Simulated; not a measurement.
# InGa15N16: gaps at several levels of theory, part 2 of 4

Aim: the gap, band edges and levels at named points of InGa15N16.

DFT PBEsol, scalar-relativistic, plane waves, PAW.

## 3. Rough relaxation on the coarse mesh

The input, input.yaml:

```yaml
crystal:
  lattice:
    - [6.38596421, 0.0, 0.0]
    - [-3.19298211, -5.53040724, 0.0]
    - [0.0, 0.0, -10.3741796]
  atoms:
    - { symbol: In, position: [0.83333333, 0.16666667, 0.5] }
    - { symbol: Ga, position: [0.83333333, 0.16666667, 0.0] }
    - { symbol: Ga, position: [0.33333333, 0.16666667, 0.5] }
    - { symbol: Ga, position: [0.33333333, 0.16666667, 0.0] }
    - { symbol: Ga, position: [0.83333333, 0.66666667, 0.5] }
    - { symbol: Ga, position: [0.83333333, 0.66666667, 0.0] }
    - { symbol: Ga, position: [0.33333333, 0.66666667, 0.5] }
    - { symbol: Ga, position: [0.33333333, 0.66666667, 0.0] }
    - { symbol: Ga, position: [0.16666667, 0.33333333, 0.25] }
    - { symbol: Ga, position: [0.16666667, 0.33333333, 0.75] }
    - { symbol: Ga, position: [0.66666667, 0.33333333, 0.25] }
    - { symbol: Ga, position: [0.66666667, 0.33333333, 0.75] }
    - { symbol: Ga, position: [0.16666667, 0.83333333, 0.25] }
    - { symbol: Ga, position: [0.16666667, 0.83333333, 0.75] }
    - { symbol: Ga, position: [0.66666667, 0.83333333, 0.25] }
    - { symbol: Ga, position: [0.66666667, 0.83333333, 0.75] }
    - { symbol: "N", position: [0.83333333, 0.16666667, 0.3125] }
    - { symbol: "N", position: [0.83333333, 0.16666667, 0.8125] }
    - { symbol: "N", position: [0.33333333, 0.16666667, 0.3125] }
    - { symbol: "N", position: [0.33333333, 0.16666667, 0.8125] }
    - { symbol: "N", position: [0.83333333, 0.66666667, 0.3125] }
    - { symbol: "N", position: [0.83333333, 0.66666667, 0.8125] }
    - { symbol: "N", position: [0.33333333, 0.66666667, 0.3125] }
    - { symbol: "N", position: [0.33333333, 0.66666667, 0.8125] }
    - { symbol: "N", position: [0.16666667, 0.33333333, 0.0625] }
    - { symbol: "N", position: [0.16666667, 0.33333333, 0.5625] }
    - { symbol: "N", position: [0.66666667, 0.33333333, 0.0625] }
    - { symbol: "N", position: [0.66666667, 0.33333333, 0.5625] }
    - { symbol: "N", position: [0.16666667, 0.83333333, 0.0625] }
    - { symbol: "N", position: [0.16666667, 0.83333333, 0.5625] }
    - { symbol: "N", position: [0.66666667, 0.83333333, 0.0625] }
    - { symbol: "N", position: [0.66666667, 0.83333333, 0.5625] }
basis:
  ecutwfc: 420
kpoints:
  mp_grid: { grid: [6, 6, 2] }
hamiltonian:
  xc: pbesol
scf:
  occupations: { method: gaussian, width: 0.1 }
output:
  forces: true
  stress: true
  eigenvalues: true
relax:
  adjacent_minimum: "off"
  f_tol: 0.05
  max_steps: 80
  cell: { stress_tol: 0.5 }
```

Started as:

```console
> dft run input.yaml --threads 8 --pin off --max-ram 22528MiB --backend cpu --events-out ev --progress --plain --runs-dir out
```

Output:

```text
Warning: RAYON_NUM_THREADS=8 ignored (pool sized by the plan → 8); use --threads N
Engine: dft, x86_64-unknown-linux-gnu
Pseudopotentials: kind: paw
Pseudopotential: In, paw, valence charge 13, recommended cutoff 420 eV (normal), In.paw
Pseudopotential: Ga, paw, valence charge 13, recommended cutoff 420 eV (normal), Ga.paw
Pseudopotential: N, paw, valence charge 5, recommended cutoff 420 eV (normal), N.paw
Functional definition: PBEsol
  exchange = pbesol_x
  correlation = pbesol_c
Crystal: 32 atoms, lattice volume = 366.385 Å³
Basis set: ecut = 420 eV, 7199 PW (Γ), exchange–correlation on 90×90×144 points (8 copies of the dense FFT grid, shifted against one another)
Bands: 176, of which v1, the nominal top of the filled ones, is band 144 counted from 1 (143 counted from 0)
Symmetry: 6 space group operations
Space group: P3m1 (ITA 156), of the structure as read, at distance tolerance 7.2e-5 Å
k-points: 14 of 72 (time reversal used)
Non-local potential: In, projectors of the file, l = 0: 2, l = 1: 2, l = 2: 2, l = 3: 2
Non-local potential: Ga, projectors of the file, l = 0: 2, l = 1: 2, l = 2: 3, l = 3: 1
Non-local potential: N, projectors of the file, l = 0: 2, l = 1: 2, l = 2: 1
PAW form: soft (Blöchl's): semilocal exchange-correlation on the pseudo side does not see the compensation charge
PAW frozen core: In, regenerated for the run's functional, and the local potential with it (the file was generated under x = pbe(κ = 0.804, μ = 0.2195149727645171), c = pbe(β = 0.06672455060314922))
PAW frozen core: Ga, regenerated for the run's functional, and the local potential with it (the file was generated under x = pbe(κ = 0.804, μ = 0.2195149727645171), c = pbe(β = 0.06672455060314922))
PAW frozen core: N, regenerated for the run's functional, and the local potential with it (the file was generated under x = pbe(κ = 0.804, μ = 0.2195149727645171), c = pbe(β = 0.06672455060314922))
PAW one-centre angular grid: In, 590 points (default); XC on 64 Gauss nodes
PAW one-centre angular grid: Ga, 590 points (default); XC on 64 Gauss nodes
PAW one-centre angular grid: N, 110 points (default); XC on 64 Gauss nodes
Initial density: superposition of atomic densities (neutral atoms: chi_scale 0, normalization atom), corrected by the library's trained network
Initial wavefunctions: pseudopotential atomic-orbital guess
Functional: x = pbesol(κ = 0.804, μ = 0.12345679012345678), c = pbesol(β = 0.046)
SCF iter   1: F=—  HF=-67745.306149 eV  |F-HF|=—  |Δ(HF+E_count)|=         —  Δρ=1.28e-2  dr2=5.86e-1  ethr=1.77e-3  ⟨swp⟩=5.6  Hψ=8789  notcnv=0  defer=45
preconditioner: auto → Resta (q_TF=auto, 2.621 Å⁻¹)  ε∞=5.0  [insulator: Δε(μ)=1.603 eV  Ē_g=16.454 eV  σ=0.100 eV  W_gap=1.00  n_scr=110 (ndim 8)  ℏωp=32.9 eV  f_vac=0.007  D(μ)=0.00/eV (n_scr^D=0)  ε∞_Penn≈5.0]
SCF iter   2: F=—  HF=-67745.138769 eV  |F-HF|=—  |Δ(HF+E_count)|=   1.67e-1  Δρ=2.00e-3  dr2=1.46e-2  ethr=2.03e-4  ⟨swp⟩=2.0  Hψ=3436  notcnv=0  defer=333
SCF iter   3: F=—  HF=-67745.136639 eV  |F-HF|=—  |Δ(HF+E_count)|=   2.13e-3  Δρ=9.15e-4  dr2=2.49e-3  ethr=5.05e-6  ⟨swp⟩=2.0  Hψ=2948  notcnv=0  defer=333
SCF iter   4: F=—  HF=-67745.136751 eV  |F-HF|=—  |Δ(HF+E_count)|=   1.13e-4  Δρ=2.64e-4  dr2=2.54e-4  ethr=8.64e-7  ⟨swp⟩=2.5  Hψ=4124  notcnv=0  defer=333
SCF iter   5: F=—  HF=-67745.136621 eV  |F-HF|=—  |Δ(HF+E_count)|=   1.30e-4  Δρ=1.14e-4  dr2=3.35e-5  ethr=8.81e-8  ⟨swp⟩=2.0  Hψ=4114  notcnv=0  defer=333
SCF iter   6: F=—  HF=-67745.136512 eV  |F-HF|=—  |Δ(HF+E_count)|=   1.09e-4  Δρ=3.17e-5  dr2=3.21e-6  ethr=1.16e-8  ⟨swp⟩=2.0  Hψ=3846  notcnv=0  defer=333
SCF iter   7: F=—  HF=-67745.136513 eV  |F-HF|=—  |Δ(HF+E_count)|=   1.64e-6  Δρ=1.26e-5  dr2=5.46e-7  ethr=1.12e-9  ⟨swp⟩=2.0  Hψ=4117  notcnv=0  defer=333
SCF iter   8: F=-67745.136514 eV  HF=-67745.136513 eV  |F-HF|=4.44e-8  |Δ(HF+E_count)|=   5.31e-9  Δρ=4.08e-6  dr2=4.92e-8  ethr=3.47e-11  ⟨swp⟩=10.8  Hψ=12136  notcnv=0
SCF 1 converged in 8 iterations: F = -67745.136514 eV  dr2 = 4.92e-8
relax step   1: F+E_penalty+E_count = -67745.13651354 eV  Δ(F+E_penalty+E_count) = +0.000e0 eV  max|allowed force component| = 3.957e0 eV/Å  Δτ_max = 0.0000 Å  P = +3.723 GPa  Ω = 366.385 Å³  (8 SCF iters, dr2 threshold 1.00e-7 eV, accepted)
[... 14 lines left out ...]
relax step   2: F+E_penalty+E_count = -67746.05440720 eV  Δ(F+E_penalty+E_count) = -9.179e-1 eV  max|allowed force component| = 8.338e-1 eV/Å  Δτ_max = 0.1297 Å  P = +0.315 GPa  Ω = 370.860 Å³  energy of the carried Pulay correction = -1.465e-2 eV  (7 SCF iters, dr2 threshold 3.20e-6 eV, accepted)
[... 9 lines left out ...]
relax step   3: F+E_penalty+E_count = -67746.10262388 eV  Δ(F+E_penalty+E_count) = -4.822e-2 eV  max|allowed force component| = 2.625e-1 eV/Å  Δτ_max = 0.0266 Å  P = -0.005 GPa  Ω = 371.357 Å³  energy of the carried Pulay correction = -1.627e-2 eV  (5 SCF iters, dr2 threshold 3.20e-6 eV, accepted)
[... 9 lines left out ...]
relax step   4: F+E_penalty+E_count = -67746.10798140 eV  Δ(F+E_penalty+E_count) = -5.358e-3 eV  max|allowed force component| = 2.132e-2 eV/Å  Δτ_max = 0.0130 Å  P = -0.011 GPa  Ω = 371.363 Å³  energy of the carried Pulay correction = -1.629e-2 eV  (5 SCF iters, dr2 threshold 3.20e-6 eV, accepted)
[... 7 lines left out ...]
relax step   5: F+E_penalty+E_count = -67746.12508784 eV  Δ(F+E_penalty+E_count) = -1.711e-2 eV  max|allowed force component| = 2.103e-2 eV/Å  Δτ_max = 0.0000 Å  P = +0.046 GPa  Ω = 371.363 Å³  stress off target by 4.88e-2 GPa  SCF on the basis re-selected at this cell (its energy is not comparable with the rows above)  (4 SCF iters)
basis re-selected at this cell: Δ(F+E_penalty+E_count) = -1.711e-2 eV, ΔP = +0.057 GPa vs the last step (what re-selecting the basis moved, of the pressure what is left beyond the Pulay correction that the steps carried, after the strain that the cell walked since its last selection, with what the two solves' SCF thresholds leave and, on support functions, any second-order correction that the steps lacked; it is no measure of the basis error at this ecutwfc). This SCF's stress stands 4.88e-2 GPa from its target on what of the cell is left free (relax.cell.stress_tol is 5.00e-1 GPa) and its largest allowed force component is 2.10e-2 eV/Å (relax.f_tol is 5.00e-2 eV/Å): within both
SCF converged after 4 iterations
Free energy (F): -67746.125088 eV
Harris-Foulkes:  -67746.125088 eV  (|F-HF|=4.14e-8)
Internal energy: -67746.125088 eV  (E = F + TS)
E sigma→0 (E₀):  -67746.125088 eV
Fermi energy:    10.479844 eV
--- Per-component energies (eV) ---
  E_band       = -96.551176
  E_kinetic    = 4074.624936
  E_local      = -30569.919102  (includes V_loc(G=0)·N_el)
  E_nonlocal   = 7549.684401
  E_hartree    = 13958.850021
  E_xc         = -2187.128605
  E_vxc        = -2182.497729  (∫ρ·V_xc dr)
  E_paw        = -35350.724725  (= ΣΔE_a)
  E_vpaw       = -6886.127192  (= ΣTr[D̂ρ^β])
  E_aug_tail   = 0.000634  (compensation charges beyond the density's cutoff)
  E_ewald      = -25235.142798
  E_core_change = 13.630151  (= ΣΔE_core)
  E_smearing   = -0.000000  (= −TS)
  E_closure    = -0.000000  (closes the sum)
  Σ components = -67746.125088   (vs F -67746.125088, Δ=0.00e0)
--- Forces (eV/Å), atoms counted from 1 ---
  atom   1  In    -0.00000000    -0.00000000    -0.01981867
  atom   2  Ga    -0.00000000     0.00000000     0.00243174
  atom   3  Ga     0.00000000     0.00499587     0.00329405
  atom   4  Ga     0.00000000     0.00053055    -0.00111353
  atom   5  Ga     0.00432655    -0.00249793     0.00329405
  atom   6  Ga     0.00045947    -0.00026528    -0.00111353
  atom   7  Ga    -0.00432655    -0.00249793     0.00329405
  atom   8  Ga    -0.00045947    -0.00026528    -0.00111353
  atom   9  Ga    -0.00914960     0.00528252     0.00262091
  atom  10  Ga     0.00071548    -0.00041309    -0.00643673
  atom  11  Ga     0.00914960     0.00528252     0.00262091
  atom  12  Ga    -0.00071548    -0.00041309    -0.00643673
  atom  13  Ga     0.00000000     0.00000000     0.00391903
  atom  14  Ga     0.00000000     0.00000000    -0.01415174
  atom  15  Ga    -0.00000000    -0.01056505     0.00262091
  atom  16  Ga     0.00000000     0.00082617    -0.00643673
  atom  17  N      0.00000000     0.00000000     0.02102755
  atom  18  N      0.00000000     0.00000000    -0.00096866
  atom  19  N     -0.00000000    -0.00179144    -0.00055815
  atom  20  N     -0.00000000    -0.00335612     0.00901153
  atom  21  N     -0.00155143     0.00089572    -0.00055815
  atom  22  N     -0.00290649     0.00167806     0.00901153
  atom  23  N      0.00155143     0.00089572    -0.00055815
  atom  24  N      0.00290649     0.00167806     0.00901153
  atom  25  N     -0.00386555     0.00223178    -0.00316450
  atom  26  N     -0.00796854     0.00460064     0.00002891
  atom  27  N      0.00386555     0.00223178    -0.00316450
  atom  28  N      0.00796854     0.00460064     0.00002891
  atom  29  N     -0.00000000     0.00000000    -0.00462750
  atom  30  N      0.00000000     0.00000000     0.00113560
  atom  31  N     -0.00000000    -0.00446355    -0.00316450
  atom  32  N     -0.00000000    -0.00920128     0.00002891
  max |Σ_I F_I| component: 5.18e-6 eV/Å
--- Stress (GPa, compression-positive) ---
        0.048834      -0.000000       0.000000
       -0.000000       0.048834       0.000000
        0.000000       0.000000       0.039061
  P = ⅓ Tr σ = 0.0456 GPa (0.456 kbar)
--- Band table (eV; the first three rows and the last of 14) ---
  k-point 0: bands = ["-6.2842", "-5.7794", "-5.7209", "-5.4894", "-5.4894", "-5.4569", "-5.3904", "-5.3541", "-5.3541", "-5.2826", "-5.2818", "-5.2818", "-5.2613", "-5.2613", "-5.2544", "-5.2116", "-3.8683", "-3.8683", "-3.8612", "-3.8383", "-3.8383", "-3.8231", "-3.8231", "-3.8181", "-3.8098", "-3.8098", "-3.8003", "-3.8003", "-3.7941", "-3.7828", "-3.7828", "-3.7827", "-3.7762", "-3.7762", "-3.7690", "-3.7612", "-3.7612", "-3.6931", "-3.6931", "-3.6899", "-3.6899", "-3.6835", "-3.6752", "-3.6706", "-3.6454", "-3.6454", "-3.6381", "-3.6381", "-3.6285", "-3.6114", "-3.6114", "-3.5917", "-3.5897", "-3.5897", "-3.5885", "-3.5754", "-3.5754", "-3.5624", "-3.5624", "-3.5607", "-3.5469", "-3.5469", "-3.5452", "-3.5410", "-3.5410", "-3.5308", "-3.5308", "-3.5176", "-3.5127", "-3.5127", "-3.5066", "-3.5066", "-3.5035", "-3.4963", "-3.4812", "-3.4774", "-3.4774", "-3.4553", "-3.3799", "-3.3799", "-3.3576", "-3.2017", "-3.2017", "-2.3167", "-2.3167", "-2.3068", "-2.2094", "-2.1266", "-2.1266", "-2.1066", "-2.0334", "-1.9741", "-1.9741", "-1.7262", "-1.6254", "-1.6254", "2.5535", "2.9593", "2.9873", "2.9873", "3.0092", "3.0092", "3.0657", "3.1125", "3.1125", "3.4596", "4.3152", "4.3152", "4.4388", "5.3615", "5.3615", "5.5081", "5.7589", "5.8056", "6.8342", "6.8760", "6.8760", "7.3677", "7.3677", "7.3914", "7.6284", "7.6288", "7.6288", "7.6584", "7.6683", "7.6683", "7.6972", "7.6972", "7.7324", "7.7994", "7.7994", "7.9594", "8.5381", "8.5381", "8.6008", "8.6879", "8.6879", "9.0449", "9.0449", "9.2067", "9.2067", "9.5797", "9.6658", "9.6658", "11.2897", "13.5062", "13.6216", "13.6830", "13.8112", "13.8112", "13.8294", "13.8425", "13.8425", "14.0347", "14.4961", "14.4961", "14.6726", "14.9017", "15.0059", "15.0059", "15.5171", "15.5171", "15.5501", "17.1007", "17.1164", "17.1164", "17.2280", "17.4510", "17.4510", "17.7469", "17.9204", "18.0725", "18.0725", "18.1389", "18.6582", "19.1362"]
[... 3 lines left out ...]
--- Relaxed structure (4 steps of the walk, 4 accepted, 1 SCFs on fresh bases) ---
  F+E_penalty+E_count = -67746.12508784 eV   max|allowed force component| = 2.103e-2 eV/Å   (the final SCF, on the basis selected at the relaxed cell)
  cell:  # Å, volume = 371.3634 Å³
    - [6.408632054504778, -2.8969983756843064e-9, 2.6927608499650874e-33]
    - [-3.204316029761263, -5.550038161259898, 2.909807857571304e-34]
    - [-4.374466209567064e-33, 3.0714337216109178e-33, -10.44089656090998]
  atoms:
    - { symbol: In, position: [0.8333333333333336, 0.16666666666666669, 0.49869993849512984] }
    - { symbol: Ga, position: [0.8333333333333336, 0.16666666666666669, 0.0005297557450555375] }
    - { symbol: Ga, position: [0.334240284320102, 0.1684805686402041, 0.5012484656193792] }
    - { symbol: Ga, position: [0.3325602909044141, 0.16512058180882816, 0.00018209412138360978] }
    - { symbol: Ga, position: [0.831519431359796, 0.665759715679898, 0.5012484656193792] }
    - { symbol: Ga, position: [0.8348794181911721, 0.6674397090955859, 0.00018209412138360995] }
    - { symbol: Ga, position: [0.334240284320102, 0.6657597156798979, 0.5012484656193792] }
    - { symbol: Ga, position: [0.332560290904414, 0.6674397090955859, 0.00018209412138360978] }
    - { symbol: Ga, position: [0.17000059347688212, 0.33500029673844106, 0.2465954297972191] }
    - { symbol: Ga, position: [0.16964693271716802, 0.33482346635858395, 0.7536378770070584] }
    - { symbol: Ga, position: [0.664999703261559, 0.3350002967384411, 0.24659542979721916] }
    - { symbol: Ga, position: [0.6651765336414159, 0.334823466358584, 0.7536378770070584] }
    - { symbol: Ga, position: [0.16666666666666657, 0.8333333333333333, 0.2514811190201545] }
    - { symbol: Ga, position: [0.16666666666666657, 0.8333333333333333, 0.750043755004257] }
    - { symbol: Ga, position: [0.6649997032615587, 0.8299994065231177, 0.24659542979721916] }
    - { symbol: Ga, position: [0.6651765336414159, 0.830353067282832, 0.7536378770070584] }
    - { symbol: N, position: [0.8333333333333336, 0.16666666666666669, 0.2961706349265432] }
    - { symbol: N, position: [0.8333333333333336, 0.16666666666666669, 0.8117713692834932] }
    - { symbol: N, position: [0.3337223721886883, 0.16744474437737653, 0.3123203456932883] }
    - { symbol: N, position: [0.332207016123062, 0.16441403224612394, 0.8136849958413449] }
    - { symbol: N, position: [0.8325552556226236, 0.6662776278113117, 0.3123203456932883] }
    - { symbol: N, position: [0.8355859677538762, 0.667792983876938, 0.8136849958413449] }
    - { symbol: N, position: [0.3337223721886882, 0.6662776278113116, 0.3123203456932883] }
    - { symbol: N, position: [0.3322070161230619, 0.667792983876938, 0.8136849958413449] }
    - { symbol: N, position: [0.16835045614306401, 0.334175228071532, 0.05969877332852698] }
    - { symbol: N, position: [0.18639395146477578, 0.34319697573238783, 0.5680191820286824] }
    - { symbol: N, position: [0.665824771928468, 0.33417522807153205, 0.05969877332852698] }
    - { symbol: N, position: [0.6568030242676122, 0.34319697573238794, 0.5680191820286824] }
    - { symbol: N, position: [0.16666666666666657, 0.8333333333333333, 0.0636788131747699] }
    - { symbol: N, position: [0.16666666666666657, 0.8333333333333333, 0.5614631240399481] }
    - { symbol: N, position: [0.6658247719284678, 0.8316495438569358, 0.05969877332852698] }
    - { symbol: N, position: [0.656803024267612, 0.813606048535224, 0.5680191820286824] }
```

Hardware: 8 threads of Intel Xeon 6975P-C (Granite Rapids), shared host; peak memory 2.8 GiB.

Relaxation path:

| step | E - E(step 1) (eV/cell) | largest force component (eV/Å) | pressure (GPa) | volume (Å³) |
| --- | --- | --- | --- | --- |
| 1 | 0.0000 | 3.9574 | 3.72 | 366.38 |
| 2 | -0.9179 | 0.8338 | 0.31 | 370.86 |
| 3 | -0.9661 | 0.2625 | 0.00 | 371.36 |
| 4 | -0.9715 | 0.0213 | -0.01 | 371.36 |
| 5 | -0.9886 | 0.0210 | 0.05 | 371.36 |

Step 1 is the start. Step 5 repeats the geometry before it on a plane-wave basis chosen anew for that cell, so its energy need not be comparable with the rows above.

|  | before | after | change |
| --- | --- | --- | --- |
| a (Å) | 6.386 | 6.409 | +0.4 % |
| b (Å) | 6.386 | 6.409 | +0.4 % |
| c (Å) | 10.374 | 10.441 | +0.6 % |
| volume (Å³/atom) | 11.45 | 11.61 | +1.4 % |
| shortest distance (Å) | 1.945 | 1.923 | -1.1 % |
| space group (0.01 Å) | P3m1 | P3m1 | same |

Forces and stress were held to the start's 6 operations: a distortion of lower symmetry was not tested.

(Part 2 of 4 ends here.)
